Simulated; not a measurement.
# NiCl2: one candidate of a structure search, part 4 of 4

Where does this trial cell of NiCl2 go when cell and atoms are let free?

DFT PBE, scalar-relativistic, plane waves, PAW.

## 6. Variant: starting moments, mp_grid.grid [9, 9, 9]

input.yaml reads:

```yaml
crystal:
  lattice:
    - [0.0, 3.0547411176, 3.0547411176]
    - [3.0547411176, 0.0, 3.0547411176]
    - [3.0547411176, 3.0547411176, 0.0]
  atoms:
    - { symbol: Ni, position: [0.5, 0.5, 0.5], spin: 0.2 }
    - { symbol: Cl, position: [0.25, 0.25, 0.25], spin: 0.2 }
    - { symbol: Cl, position: [0.75, 0.75, 0.75], spin: 0.2 }
basis:
  ecutwfc: 420
kpoints:
  mp_grid: { grid: [9, 9, 9] }
hamiltonian:
  xc: pbe
scf:
  occupations: { method: gaussian, width: 0.1 }
output:
  forces: true
  eigenvalues: true
  stress: true
magnetization:
  spin_polarized: true
```

Started as:

```sh
$ dft run input.yaml --threads 1 --pin off --max-ram 2048MiB --backend cpu --events-out ev --progress --plain --runs-dir out
```

What it wrote:

```text
Warning: RAYON_NUM_THREADS=1 ignored (pool sized by the plan → 1); use --threads N
Engine: dft, x86_64-unknown-linux-gnu
Pseudopotentials: kind: paw
Pseudopotential: Ni, paw, valence charge 18, recommended cutoff 420 eV (normal), Ni.paw
Pseudopotential: Cl, paw, valence charge 7, recommended cutoff 420 eV (normal), Cl.paw
Functional definition: PBE
  parameter kappa = 0.804
  parameter beta = 0.06672455060314922
  exchange = pbe_x(kappa = kappa, mu = beta*pi^2/3)
  correlation = pbe_c(beta = beta)
Crystal: 3 atoms, lattice volume = 57.010 Å³
Basis set: ecut = 420 eV, 1139 PW (Γ), exchange–correlation on 60×60×60 points (8 copies of the dense FFT grid, shifted against one another)
Bands: 21, of which v1, the nominal top of the filled ones, is band 16 counted from 1 (15 counted from 0)
Symmetry: 48 space group operations
Space group: Fm-3m (ITA 225), of the structure as read, at distance tolerance 3.8e-5 Å
Magnetic group: BNS 225.116 (UNI 1618), of the structure as read, at distance tolerance 3.8e-5 Å
k-points: 35 of 729
Non-local potential: Ni, projectors of the file, l = 0: 3, l = 1: 2, l = 2: 3, l = 3: 1
Non-local potential: Cl, projectors of the file, l = 0: 2, l = 1: 2, l = 2: 2
PAW form: soft (Blöchl's): semilocal exchange-correlation on the pseudo side does not see the compensation charge
PAW one-centre angular grid: Ni, 590 points (default); XC on 64 Gauss nodes
PAW one-centre angular grid: Cl, 110 points (default); XC on 64 Gauss nodes
Initial density: superposition of atomic densities (chi_scale 0.1, normalization cell, long waves kept (reshape's long-wave potential 0.00 eV rms))
Starting moments: Σ|m| = 0.6 μB on 3 of 3 sites
Initial wavefunctions: pseudopotential atomic-orbital guess
Functional: x = pbe(κ = 0.804, μ = 0.2195149727645171), c = pbe(β = 0.06672455060314922)
SCF iter   1: F=—  HF=-7999.902934 eV  |F-HF|=—  |Δ(HF+E_count)|=         —  Δρ=1.45e-1 (↑1.45e-1 ↓1.45e-1)  dr2=4.10e1  dr2_m=8.34e-3  M=0.698 μB ∫|m|=0.705 μB  β_m=0.30  ethr=3.10e-3  ⟨swp⟩=4.9  Hψ=6213  notcnv=0
Mixer restart at iter 1: flushing history
preconditioner: auto → Kerker (q_TF=auto, 2.478 Å⁻¹)  [metal: Δε(μ)=0.004 eV  Ē_g=9.990 eV  σ=0.100 eV  W_gap=0.02  n_scr=14 (ndim 8)  ℏωp=24.1 eV  f_vac=0.049  D(μ)=4.93/eV (n_scr^D=58)]
spin=Collinear: Kerker preconditioning applied to the charge; magnetization (m = ρ↑ − ρ↓) channel mixes plain (no charge-response kernel on spin).
SCF iter   2: F=—  HF=-7999.397650 eV  |F-HF|=—  |Δ(HF+E_count)|=   5.05e-1  Δρ=7.58e-2 (↑7.58e-2 ↓6.26e-2)  dr2=2.37e0  dr2_m=2.19e0  M=1.940 μB ∫|m|=1.950 μB  β_m=0.32  ethr=3.10e-3  ⟨swp⟩=3.5  Hψ=4352  notcnv=0  defer=7
SCF iter   3: F=—  HF=-7998.950875 eV  |F-HF|=—  |Δ(HF+E_count)|=   4.47e-1  Δρ=5.72e-2 (↑5.72e-2 ↓4.27e-2)  dr2=1.47e0  dr2_m=1.13e0  M=1.983 μB ∫|m|=2.001 μB  β_m=0.37  ethr=3.10e-3  ⟨swp⟩=2.5  Hψ=2628  notcnv=0  defer=6
SCF iter   4: F=—  HF=-7998.744291 eV  |F-HF|=—  |Δ(HF+E_count)|=   2.07e-1  Δρ=4.07e-2 (↑1.80e-2 ↓4.07e-2)  dr2=1.94e-1  dr2_m=3.97e-1  M=2.000 μB ∫|m|=2.041 μB  β_m=0.82  ethr=3.10e-3  ⟨swp⟩=2.3  Hψ=2633  notcnv=0  defer=6
SCF iter   5: F=—  HF=-7998.858629 eV  |F-HF|=—  |Δ(HF+E_count)|=   1.14e-1  Δρ=1.60e-2 (↑1.29e-2 ↓1.60e-2)  dr2=1.63e-2  dr2_m=1.06e-1  M=2.000 μB ∫|m|=2.043 μB  β_m=0.81  ethr=6.05e-4  ⟨swp⟩=2.1  Hψ=3402  notcnv=0  defer=3
SCF iter   6: F=—  HF=-7998.857905 eV  |F-HF|=—  |Δ(HF+E_count)|=   7.24e-4  Δρ=6.39e-3 (↑4.67e-3 ↓6.39e-3)  dr2=1.01e-2  dr2_m=1.48e-2  M=2.000 μB ∫|m|=2.050 μB  β_m=0.91  ethr=5.09e-5  ⟨swp⟩=2.0  Hψ=2325  notcnv=0  defer=3
SCF iter   7: F=—  HF=-7998.859008 eV  |F-HF|=—  |Δ(HF+E_count)|=   1.10e-3  Δρ=1.49e-3 (↑1.49e-3 ↓1.03e-3)  dr2=1.01e-3  dr2_m=7.24e-4  M=2.000 μB ∫|m|=2.056 μB  β_m=0.95  ethr=3.16e-5  ⟨swp⟩=2.1  Hψ=1996  notcnv=0  defer=3
SCF iter   8: F=—  HF=-7998.860099 eV  |F-HF|=—  |Δ(HF+E_count)|=   1.09e-3  Δρ=1.00e-3 (↑6.96e-4 ↓1.00e-3)  dr2=2.06e-4  dr2_m=3.56e-4  M=2.000 μB ∫|m|=2.060 μB  β_m=0.98  ethr=3.15e-6  ⟨swp⟩=2.0  Hψ=2298  notcnv=0  defer=3
SCF iter   9: F=—  HF=-7998.860335 eV  |F-HF|=—  |Δ(HF+E_count)|=   2.36e-4  Δρ=5.34e-4 (↑1.47e-4 ↓5.34e-4)  dr2=1.09e-4  dr2_m=5.54e-5  M=2.000 μB ∫|m|=2.059 μB  β_m=0.99  ethr=6.45e-7  ⟨swp⟩=2.1  Hψ=2004  notcnv=0  defer=3
SCF iter  10: F=—  HF=-7998.860367 eV  |F-HF|=—  |Δ(HF+E_count)|=   3.21e-5  Δρ=4.83e-5 (↑2.24e-5 ↓4.83e-5)  dr2=1.95e-6  dr2_m=3.47e-7  M=2.000 μB ∫|m|=2.059 μB  β_m=0.99  ethr=3.41e-7  ⟨swp⟩=2.0  Hψ=2108  notcnv=0  defer=3
SCF iter  11: F=—  HF=-7998.860403 eV  |F-HF|=—  |Δ(HF+E_count)|=   3.57e-5  Δρ=8.06e-6 (↑8.06e-6 ↓3.33e-6)  dr2=3.89e-8  dr2_m=8.73e-9  M=2.000 μB ∫|m|=2.059 μB  β_m=1.00  ethr=6.08e-9  ⟨swp⟩=2.1  Hψ=2337  notcnv=0  defer=1
iter 12 met the thresholds in force, and the SCF goes on: an eigenvalue changes by 1.17 meV, over its tolerance of 0.50 meV (output.eigenvalues, Limitations)
SCF iter  12: F=-7998.860403 eV  HF=-7998.860403 eV  |F-HF|=2.62e-8  |Δ(HF+E_count)|=   1.27e-7  Δρ=7.40e-6 (↑1.46e-6 ↓7.40e-6)  dr2=3.88e-8  dr2_m=5.33e-9  M=2.000 μB ∫|m|=2.059 μB  β_m=1.00  ethr=1.22e-10  ⟨swp⟩=2.9  Hψ=5855  notcnv=0
SCF iter  13: F=-7998.860403 eV  HF=-7998.860403 eV  |F-HF|=1.78e-10  |Δ(HF+E_count)|=   1.92e-9  Δρ=3.12e-7 (↑2.75e-7 ↓3.12e-7)  dr2=1.35e-10  dr2_m=6.07e-13  M=2.000 μB ∫|m|=2.059 μB  ethr=1.21e-10  ⟨swp⟩=1.9  Hψ=4023  notcnv=0
SCF 1 converged in 13 iterations: F = -7998.860403 eV  dr2 = 1.35e-10
SCF converged after 13 iterations
an eigenvalue changed by more than its tolerance at an iteration that met the thresholds in force, so the SCF went on 1 time: the last check found none over its tolerance
Magnetization: 2.0000 μB (17.0000 up, 15.0000 down)
Absolute magnetization: 2.0588 μB (∫|ρ↑−ρ↓|, with the PAW one-centre terms)
Spin contamination: 0.0041 ħ² per cell (⟨S²⟩ above its minimum at these occupations)
Per-site moments (μB) at R_I (Å): [(1.423760949213468, 1.0912619065534177), (0.2731000583101039, 1.0912619065534177), (0.2731000583101039, 1.0912619065534177)]
Free energy (F): -7998.860403 eV
Harris-Foulkes:  -7998.860403 eV  (|F-HF|=1.78e-10)
Internal energy: -7998.848263 eV  (E = F + TS)
E sigma→0 (E₀):  -7998.854333 eV
Entropy (-TS):   -0.012140 eV (-4.047 meV/atom)
Fermi energy:    6.735986 eV
--- Per-component energies (eV) ---
  E_band       = -488.372938
  E_kinetic    = 598.652316
  E_local      = -5426.917486  (includes V_loc(G=0)·N_el)
  E_nonlocal   = 704.678402
  E_hartree    = 2257.758307
  E_xc         = -294.739900
  E_vxc        = -347.626688  (∫ρ·V_xc dr)
  E_paw        = -2956.008201  (= ΣΔE_a)
  E_vpaw       = -532.677694  (= ΣTr[D̂ρ^β])
  E_aug_tail   = 0.000721  (compensation charges beyond the density's cutoff)
  E_ewald      = -2882.272422
  E_smearing   = -0.012140  (= −TS)
  E_closure    = -0.000000  (closes the sum)
  Σ components = -7998.860403   (vs F -7998.860403, Δ=0.00e0)
--- Forces (eV/Å), atoms counted from 1 ---
  atom   1  Ni     0.00000000    -0.00000000    -0.00000000
  atom   2  Cl     0.00000000     0.00000000    -0.00000000
  atom   3  Cl    -0.00000000     0.00000000    -0.00000000
  max |Σ_I F_I| component: 1.39e-17 eV/Å
--- Stress (GPa, compression-positive) ---
        0.019947       0.000000      -0.000000
        0.000000       0.019947      -0.000000
        0.000000      -0.000000       0.019947
  P = ⅓ Tr σ = 0.0199 GPa (0.199 kbar)
--- Band table (eV; the first three rows and the last of 70) ---
  k-point 0 ↑: bands = ["-97.4469", "-57.8371", "-57.8371", "-57.8371", "-9.6083", "-7.2820", "1.7937", "1.7937", "1.7937", "4.6225", "4.6225", "4.8444", "4.8444", "4.8444", "5.3817", "5.3817", "5.3817", "9.2306", "12.0032", "12.0032", "12.0032"]
  k-point 1 ↑: bands = ["-97.4469", "-57.8371", "-57.8371", "-57.8371", "-9.5406", "-7.3588", "1.8427", "1.8427", "1.9016", "4.3816", "4.4172", "4.4172", "4.8720", "4.8720", "5.3722", "5.4119", "5.4119", "9.6289", "12.1262", "12.2301", "12.2301"]
  k-point 2 ↑: bands = ["-97.4469", "-57.8371", "-57.8371", "-57.8371", "-9.3450", "-7.5745", "1.9851", "1.9851", "2.1802", "3.6101", "4.0450", "4.0450", "4.7877", "4.7877", "5.1185", "5.4867", "5.4867", "10.3885", "12.6724", "12.8697", "12.8697"]
  k-point 34 ↓: bands = ["-95.7226", "-56.1545", "-56.1544", "-56.1544", "-8.1614", "-7.9863", "0.9392", "1.4557", "3.1160", "3.5837", "4.7952", "5.5619", "5.6588", "5.7672", "6.4411", "6.4794", "7.2522", "11.0472", "13.8418", "15.1617", "15.7617"]
```

It took 5.1 s on 1 thread of Intel Xeon Platinum 8488C (Sapphire Rapids), shared host; peak memory 0.48 GiB.

```
    run     ending  energy change  pressure (GPa)  gap (eV)  abs. moment (μB)  force (eV/Å)  cycles   time
 step 5  converged              0             0.0      0.00              2.06          0.00       -   34 s
variant  converged  +0.1 meV/atom             0.0      0.00              2.06          0.00      13  5.1 s
```

Changing the spin start and k-point mesh leaves the energy as it was (+0.1 meV/atom).

## 7. What came out

This closing draws on all 4 parts. Changes of volume or cell count from the first structure of part 1.

| quantity | value |
| --- | --- |
| symmetry at the end (tolerance 0.05 Å) | space group Fm-3m (No. 225) |
| conventional cell | a = 6.109 Å, b = 6.109 Å, c = 6.109 Å, α = 90.00°, β = 90.00°, γ = 90.00° |
| volume | 19.00 Å³/atom |
| energy over the elements (uncorrected; H, N, O, F and Cl as molecules) | -0.08 eV/atom |
| gap on the mesh | none (metal) |
| total moment | 2.00 μB/cell |

**Reading.** The space group Fm-3m (No. 225) is kept, and the volume per atom shrinks by 16.5 % from the first guess. It lies below the elements, which doesn't yet make it stable: competing phases were not computed in this session. No finished test with a distortion of lower symmetry is shown, so the end may be a saddle point. With one magnetic atom in the cell only ferromagnetic order fits, and no U was applied, so an antiferromagnetic state was not tested. Without a U such compounds often come out metallic though many are antiferromagnetic insulators. Other magnetic orders were not searched.
